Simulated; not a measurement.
Born–Oppenheimer molecular dynamics of a periodic cell of 29 atoms, HfMg₁₂Cl₄O₁₂ (surface MgO(111), adsorbate HfCl4). It goes on from the last frame of an earlier run, with new velocities.

Method: DFT PBEsol, scalar-relativistic, plane waves, PAW. Settings: accuracy low, PAW set soft_1, cutoff 420 eV, k mesh 2x2x1, fermi-dirac smearing 0.05 eV, no spin polarisation.

- ensemble: NVT, Langevin thermostat
- time step: 1 fs
- steps asked: 80
- set temperature: 600 K
- friction: 0.05 /fs
- atoms held: 1 to 8
- seed: 489690

Frames 1 fs apart, positions in Å.

Velocities at 50 fs (Å/ps):

```
Mg 0.00 0.00 0.00
O 0.00 0.00 0.00
Mg 0.00 0.00 0.00
O 0.00 0.00 0.00
Mg 0.00 0.00 0.00
O 0.00 0.00 0.00
Mg 0.00 0.00 0.00
O 0.00 0.00 0.00
Mg -1.85 1.63 -0.85
O -1.58 1.58 4.28
Mg 1.06 2.76 1.84
O 9.38 5.88 0.39
Mg -3.49 2.33 7.59
O 6.16 -4.09 2.57
Mg 2.48 1.28 -2.92
O 1.39 -3.90 6.14
Mg 7.39 -1.90 6.86
O -9.27 -1.10 0.23
Mg 1.32 -8.19 -0.23
O 3.50 -2.65 1.34
Mg 6.58 9.95 4.77
O -4.87 1.04 -3.50
Mg 6.59 0.06 1.93
O -0.51 8.65 -4.58
Hf -1.50 0.01 -0.27
Cl -4.53 -0.95 -3.27
Cl 0.31 5.15 -3.40
Cl -5.51 -2.39 -0.36
Cl -2.31 2.40 -1.47
```

```xyz
29
Lattice="5.9765 0.0000 0.0000 2.9882 5.1758 0.0000 0.0000 0.0000 20.0997" Properties=species:S:1:pos:R:3 time_fs=50 energy_less_start_eV=1.063 T=473
Mg 0.000 0.000 1.000
O 4.482 4.313 2.220
Mg 1.494 2.588 1.000
O 2.988 1.725 2.220
Mg 2.988 0.000 1.000
O 7.471 4.313 2.220
Mg 4.482 2.588 1.000
O 5.976 1.725 2.220
Mg 5.912 3.438 3.600
O 1.396 2.612 4.595
Mg 4.282 0.785 3.528
O -0.085 0.128 4.661
Mg 2.815 3.514 3.605
O 4.397 2.556 4.722
Mg 1.383 0.859 3.587
O 2.945 0.006 4.697
Mg 3.027 1.667 6.102
O 4.502 0.857 7.261
Mg 4.553 4.451 6.149
O 6.045 3.511 7.019
Mg 5.997 1.750 6.292
O 1.522 0.885 6.969
Mg 7.321 4.441 5.903
O 2.984 3.582 6.691
Hf 4.774 0.687 9.340
Cl 6.079 -1.304 8.335
Cl 5.824 2.814 9.379
Cl 2.615 0.734 10.008
Cl 5.726 -0.469 11.247
29
Lattice="5.9765 0.0000 0.0000 2.9882 5.1758 0.0000 0.0000 0.0000 20.0997" Properties=species:S:1:pos:R:3 time_fs=51 energy_less_start_eV=1.079 T=439
Mg 0.000 0.000 1.000
O 4.482 4.313 2.220
Mg 1.494 2.588 1.000
O 2.988 1.725 2.220
Mg 2.988 0.000 1.000
O 7.471 4.313 2.220
Mg 4.482 2.588 1.000
O 5.976 1.725 2.220
Mg 5.908 3.440 3.599
O 1.394 2.614 4.599
Mg 4.283 0.787 3.529
O -0.075 0.133 4.662
Mg 2.812 3.516 3.613
O 4.403 2.552 4.723
Mg 1.385 0.860 3.583
O 2.944 0.002 4.704
Mg 3.034 1.664 6.108
O 4.493 0.856 7.263
Mg 4.554 4.443 6.148
O 6.047 3.509 7.019
Mg 6.003 1.758 6.296
O 1.518 0.886 6.966
Mg 7.328 4.440 5.906
O 2.984 3.590 6.686
Hf 4.773 0.687 9.340
Cl 6.075 -1.304 8.334
Cl 5.824 2.820 9.377
Cl 2.610 0.732 10.008
Cl 5.724 -0.466 11.245
29
Lattice="5.9765 0.0000 0.0000 2.9882 5.1758 0.0000 0.0000 0.0000 20.0997" Properties=species:S:1:pos:R:3 time_fs=52 energy_less_start_eV=1.092 T=391
Mg 0.000 0.000 1.000
O 4.482 4.313 2.220
Mg 1.494 2.588 1.000
O 2.988 1.725 2.220
Mg 2.988 0.000 1.000
O 7.471 4.313 2.220
Mg 4.482 2.588 1.000
O 5.976 1.725 2.220
Mg 5.903 3.442 3.598
O 1.391 2.619 4.604
Mg 4.285 0.791 3.530
O -0.068 0.138 4.664
Mg 2.810 3.517 3.622
O 4.408 2.547 4.723
Mg 1.385 0.861 3.580
O 2.942 -0.003 4.713
Mg 3.041 1.661 6.113
O 4.488 0.855 7.266
Mg 4.556 4.436 6.145
O 6.049 3.506 7.018
Mg 6.008 1.766 6.298
O 1.517 0.887 6.963
Mg 7.334 4.438 5.910
O 2.985 3.599 6.680
Hf 4.773 0.686 9.340
Cl 6.072 -1.305 8.332
Cl 5.824 2.827 9.374
Cl 2.607 0.730 10.008
Cl 5.725 -0.464 11.243
29
Lattice="5.9765 0.0000 0.0000 2.9882 5.1758 0.0000 0.0000 0.0000 20.0997" Properties=species:S:1:pos:R:3 time_fs=53 energy_less_start_eV=1.104 T=432
Mg 0.000 0.000 1.000
O 4.482 4.313 2.220
Mg 1.494 2.588 1.000
O 2.988 1.725 2.220
Mg 2.988 0.000 1.000
O 7.471 4.313 2.220
Mg 4.482 2.588 1.000
O 5.976 1.725 2.220
Mg 5.896 3.442 3.597
O 1.389 2.625 4.608
Mg 4.287 0.794 3.530
O -0.060 0.143 4.664
Mg 2.810 3.520 3.630
O 4.412 2.542 4.723
Mg 1.386 0.862 3.579
O 2.940 -0.008 4.722
Mg 3.046 1.657 6.117
O 4.485 0.856 7.269
Mg 4.559 4.428 6.142
O 6.050 3.506 7.019
Mg 6.013 1.775 6.300
O 1.516 0.889 6.964
Mg 7.340 4.435 5.913
O 2.986 3.609 6.676
Hf 4.774 0.686 9.340
Cl 6.071 -1.308 8.330
Cl 5.823 2.834 9.371
Cl 2.605 0.729 10.007
Cl 5.726 -0.462 11.241
29
Lattice="5.9765 0.0000 0.0000 2.9882 5.1758 0.0000 0.0000 0.0000 20.0997" Properties=species:S:1:pos:R:3 time_fs=54 energy_less_start_eV=1.109 T=334
Mg 0.000 0.000 1.000
O 4.482 4.313 2.220
Mg 1.494 2.588 1.000
O 2.988 1.725 2.220
Mg 2.988 0.000 1.000
O 7.471 4.313 2.220
Mg 4.482 2.588 1.000
O 5.976 1.725 2.220
Mg 5.889 3.441 3.595
O 1.388 2.632 4.611
Mg 4.289 0.797 3.529
O -0.054 0.147 4.662
Mg 2.812 3.524 3.638
O 4.417 2.539 4.725
Mg 1.388 0.863 3.579
O 2.938 -0.014 4.731
Mg 3.050 1.654 6.118
O 4.483 0.857 7.273
Mg 4.562 4.420 6.138
O 6.052 3.506 7.018
Mg 6.016 1.783 6.302
O 1.517 0.892 6.966
Mg 7.345 4.433 5.915
O 2.986 3.620 6.674
Hf 4.776 0.686 9.341
Cl 6.069 -1.312 8.327
Cl 5.821 2.839 9.367
Cl 2.603 0.729 10.007
Cl 5.728 -0.460 11.240
29
Lattice="5.9765 0.0000 0.0000 2.9882 5.1758 0.0000 0.0000 0.0000 20.0997" Properties=species:S:1:pos:R:3 time_fs=55 energy_less_start_eV=1.107 T=360
Mg 0.000 0.000 1.000
O 4.482 4.313 2.220
Mg 1.494 2.588 1.000
O 2.988 1.725 2.220
Mg 2.988 0.000 1.000
O 7.471 4.313 2.220
Mg 4.482 2.588 1.000
O 5.976 1.725 2.220
Mg 5.882 3.439 3.594
O 1.388 2.638 4.613
Mg 4.292 0.801 3.527
O -0.051 0.148 4.660
Mg 2.816 3.529 3.647
O 4.420 2.535 4.726
Mg 1.388 0.863 3.579
O 2.935 -0.021 4.739
Mg 3.052 1.652 6.118
O 4.482 0.858 7.279
Mg 4.566 4.414 6.135
O 6.053 3.507 7.016
Mg 6.017 1.790 6.303
O 1.520 0.896 6.969
Mg 7.349 4.431 5.915
O 2.986 3.629 6.673
Hf 4.778 0.686 9.341
Cl 6.068 -1.314 8.325
Cl 5.819 2.844 9.363
Cl 2.600 0.730 10.007
Cl 5.729 -0.459 11.241
29
Lattice="5.9765 0.0000 0.0000 2.9882 5.1758 0.0000 0.0000 0.0000 20.0997" Properties=species:S:1:pos:R:3 time_fs=56 energy_less_start_eV=1.105 T=379
Mg 0.000 0.000 1.000
O 4.482 4.313 2.220
Mg 1.494 2.588 1.000
O 2.988 1.725 2.220
Mg 2.988 0.000 1.000
O 7.471 4.313 2.220
Mg 4.482 2.588 1.000
O 5.976 1.725 2.220
Mg 5.875 3.437 3.594
O 1.388 2.641 4.614
Mg 4.296 0.804 3.524
O -0.051 0.147 4.658
Mg 2.818 3.535 3.656
O 4.420 2.533 4.728
Mg 1.389 0.861 3.580
O 2.933 -0.029 4.745
Mg 3.053 1.652 6.117
O 4.482 0.857 7.287
Mg 4.573 4.407 6.134
O 6.053 3.510 7.013
Mg 6.017 1.798 6.304
O 1.523 0.897 6.975
Mg 7.353 4.431 5.915
O 2.986 3.637 6.671
Hf 4.780 0.686 9.342
Cl 6.068 -1.315 8.323
Cl 5.816 2.847 9.358
Cl 2.596 0.732 10.007
Cl 5.733 -0.458 11.244
```

Of the whole run (80 fs, mean temperature of the second half 456 K): The mean temperature of the second half is 24 % below the set value. A run of 0.08 ps of so small a system gives no equilibrium averages. Limits of this set-up: coarse k mesh, slab without dipole correction, no dispersion correction for a molecule that may bind weakly, PAW files made for another functional, low accuracy level.

Time of the run: 25 min on 2 threads of Intel(R) Xeon(R) Platinum 8259CL CPU @ 2.50GHz (Skylake/Cascade Lake), on a shared host, peak memory 1.6 GiB.
